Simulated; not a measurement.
# Monolayer of ZrS2, 3 atoms, biaxial strain +6.0 %

What do PBEsol, HSE06 and r²SCAN give for the perfect crystal in this cell, and at what cost?

Method: density functional theory, PAW datasets, plane waves.

### 1 Starting point

3 atoms (1 Zr, 2 S); a = 3.851 Å, b = 3.851 Å, c = 18.000 Å, α = 90.00°, β = 90.00°, γ = 120.00°.

Plan of the steps: (2) PBEsol relaxation at a 9×9×1 mesh, on 7 threads of Arm Neoverse-V2; (3) HSE06 single point at a 6×6×1 mesh, on 7 threads of Arm Neoverse-V2; (4) r²SCAN single point at a 6×6×1 mesh, on 7 threads of Arm Neoverse-V2.

As a file:

```
CELL_PARAMETERS angstrom
3.85072 0.00000 0.00000
-1.92536 3.33482 0.00000
0.00000 0.00000 18.00000
ATOMIC_POSITIONS crystal
Zr 0.00000 0.00000 0.50000
S 0.33333 0.66667 0.58045
S 0.66667 0.33333 0.41955
```

### 2 PBEsol relaxation in the fixed cell

in.yaml

```yaml
crystal:
  lattice:
    - [3.850719, 0.000000, 0.000000]
    - [-1.925359, 3.334820, 0.000000]
    - [0.000000, 0.000000, 18.000000]
  atoms:
    - { symbol: Zr, position: [0.000000, 0.000000, 0.500000] }
    - { symbol: S, position: [0.333333, 0.666667, 0.580453] }
    - { symbol: S, position: [0.666667, 0.333333, 0.419547] }
kpoints:
  mp_grid: { grid: [9, 9, 1] }
hamiltonian:
  xc: pbesol
scf:
  occupations: { method: fermi_dirac, width: 0.01 }
relax:
  f_tol: 0.03
  max_steps: 80
  escape_saddle: false
  adjacent_minimum: "off"
output:
  forces: true
  eigenvalues: true
  populations: true
```

The log of this run was not kept. Its report gave:

```
                           item            value
                    plane waves             4525
                       k points               12
                          bands               16
                      electrons               24
SCF iterations of the last step                5
               free energy (eV)       -5902.9040
        E at zero smearing (eV)       -5902.9040
              Fermi energy (eV)           -1.873
           largest force (eV/Å)  0.003 on atom 2
```

Run time: 2.6 s. Hardware: 7 threads of Arm Neoverse-V2, shared host; peak memory 0.72 GiB.

The walk:

```
accepted step  energy change (eV)  largest force component (eV/Å)  SCF cycles
            1               0.000                           0.971           6
            2              -0.041                           0.796           5
            3              -0.108                           0.082           5
            4              -0.108                           0.003           5
```

Largest shifts, less the median shift:

```
atom  shift (Å)     dx     dy      dz
  S2      0.110  0.000  0.000  -0.110
  S3      0.110  0.000  0.000   0.110
 Zr1      0.000  0.000  0.000   0.000
```

Top filled level -2.687 eV, lowest empty level -1.059 eV: 1.63 eV apart at a 9×9×1 mesh.

The top filled level lies 6.65 eV and the lowest empty level 5.03 eV below the vacuum level.

### 3 HSE06 on the final geometry

in.yaml

```yaml
crystal:
  lattice:
    - [3.850719, 0.000000, 0.000000]
    - [-1.925359, 3.334820, 0.000000]
    - [0.000000, 0.000000, 18.000000]
  atoms:
    - { symbol: Zr, position: [0.000000, 0.000000, 0.500000] }
    - { symbol: S, position: [0.333333, 0.666667, 0.574359] }
    - { symbol: S, position: [0.666667, 0.333333, 0.425641] }
kpoints:
  mp_grid: { grid: [6, 6, 1] }
hamiltonian:
  xc: hse06
scf:
  occupations: { method: fermi_dirac, width: 0.01 }
output:
  forces: true
  eigenvalues: true
  populations: true
  eigenstates: { kpoints: [[0, 0, 0]], e_range: [-4.0, 4.0], localisation: true }
```

The log of this run was not kept. Its report gave:

```
                   item            value
            plane waves             4525
               k points                7
                  bands               16
              electrons               24
         SCF iterations               15
   outer exchange loops                2
       free energy (eV)       -5996.1605
E at zero smearing (eV)       -5996.1605
      Fermi energy (eV)           -2.035
   largest force (eV/Å)  0.102 on atom 2
```

It took 16 s on 7 threads of Arm Neoverse-V2, shared host; peak memory 2.7 GiB.

At a 6×6×1 mesh the filled levels end at -3.336 eV and the empty ones begin at -0.738 eV, a spacing of 2.60 eV.

The largest force by HSE06 is 0.10 eV/Å, on S2: the geometry is not this level's minimum.

Planar mean of the electrostatic potential energy along c, from the vacuum level:

(z (Å), v (eV)): (0.00, 0.00), (0.29, 0.00), (0.58, 0.00), (0.86, 0.00), (1.15, 0.00), (1.58, 0.00), (1.87, 0.00), (2.16, 0.00), (2.45, 0.00), (2.74, 0.00), (3.02, 0.00), (3.31, 0.00), (3.60, 0.00), (3.89, 0.00), (4.18, 0.00), (4.61, 0.00), (4.90, -0.01), (5.18, -0.01), (5.47, -0.03), (5.76, -0.09), (6.05, -0.22), (6.34, -0.57), (6.62, -1.42), (6.91, -3.62), (7.20, -7.36), (7.63, -10.67), (7.92, -11.94), (8.21, -12.78), (8.50, -14.66), (8.78, -17.58), (9.07, -18.36), (9.36, -16.21), (9.65, -13.45), (9.94, -12.39), (10.22, -11.34), (10.66, -8.84), (10.94, -5.48), (11.23, -2.26), (11.52, -0.90), (11.81, -0.36), (12.10, -0.14), (12.38, -0.06), (12.67, -0.02), (12.96, -0.01), (13.25, 0.00), (13.68, 0.00), (13.97, 0.00), (14.26, 0.00), (14.54, 0.00), (14.83, 0.00), (15.12, 0.00), (15.41, 0.00), (15.70, 0.00), (15.98, 0.00), (16.27, 0.00), (16.70, 0.00), (16.99, 0.00), (17.28, 0.00), (17.57, 0.00), (17.86, 0.00)

The top filled level lies 7.36 eV and the lowest empty level 4.76 eV below the vacuum level.

### 4 r²SCAN single point

Edit in.yaml of step 3 so:

```diff
@@ -12,3 +12,3 @@
 hamiltonian:
-  xc: hse06
+  xc: r2scan
 scf:
```

Only the run's report was kept, not its log:

```
                   item            value
            plane waves             5771
               k points                7
                  bands               16
              electrons               24
         SCF iterations                7
       free energy (eV)       -6011.8657
E at zero smearing (eV)       -6011.8657
      Fermi energy (eV)           -1.966
   largest force (eV/Å)  0.208 on atom 2
```

Run time: 1.5 s. Hardware: 7 threads of Arm Neoverse-V2, shared host; peak memory 1.1 GiB.

At a 6×6×1 mesh the filled levels end at -2.996 eV and the empty ones begin at -0.942 eV, a spacing of 2.05 eV.

On these atoms r²SCAN leaves forces up to 0.21 eV/Å (on S2), as they were relaxed at another level of theory (and may have been on other k points).

The top filled level lies 7.01 eV and the lowest empty level 4.96 eV below the vacuum level.

### 5 Outcome

```
             level                   time  k points  top filled to lowest empty (eV)  top filled below vacuum (eV)  energy (eV/atom)
PBEsol, relaxation  2.6 s (7 CPU threads)     9×9×1                             1.63                          6.65        -1967.6347
             HSE06   16 s (7 CPU threads)     6×6×1                             2.60                          7.36        -1998.7202
            r²SCAN  1.5 s (7 CPU threads)     6×6×1                             2.05                          7.01        -2003.9552
```

| quantity | value |
| --- | --- |
| relaxation | 4 recorded steps, 0.11 eV gained |
| largest shift | 0.11 Å (S2 and others alike) |

**Reading.** Relaxation gains 0.11 eV, with shifts up to 0.11 Å (S2 and others alike). At the same k points, r²SCAN gives a spacing 0.54 eV smaller than the 2.60 eV of HSE06. The relaxation ran on other k points, so part of any difference from the later rows can come from the mesh.
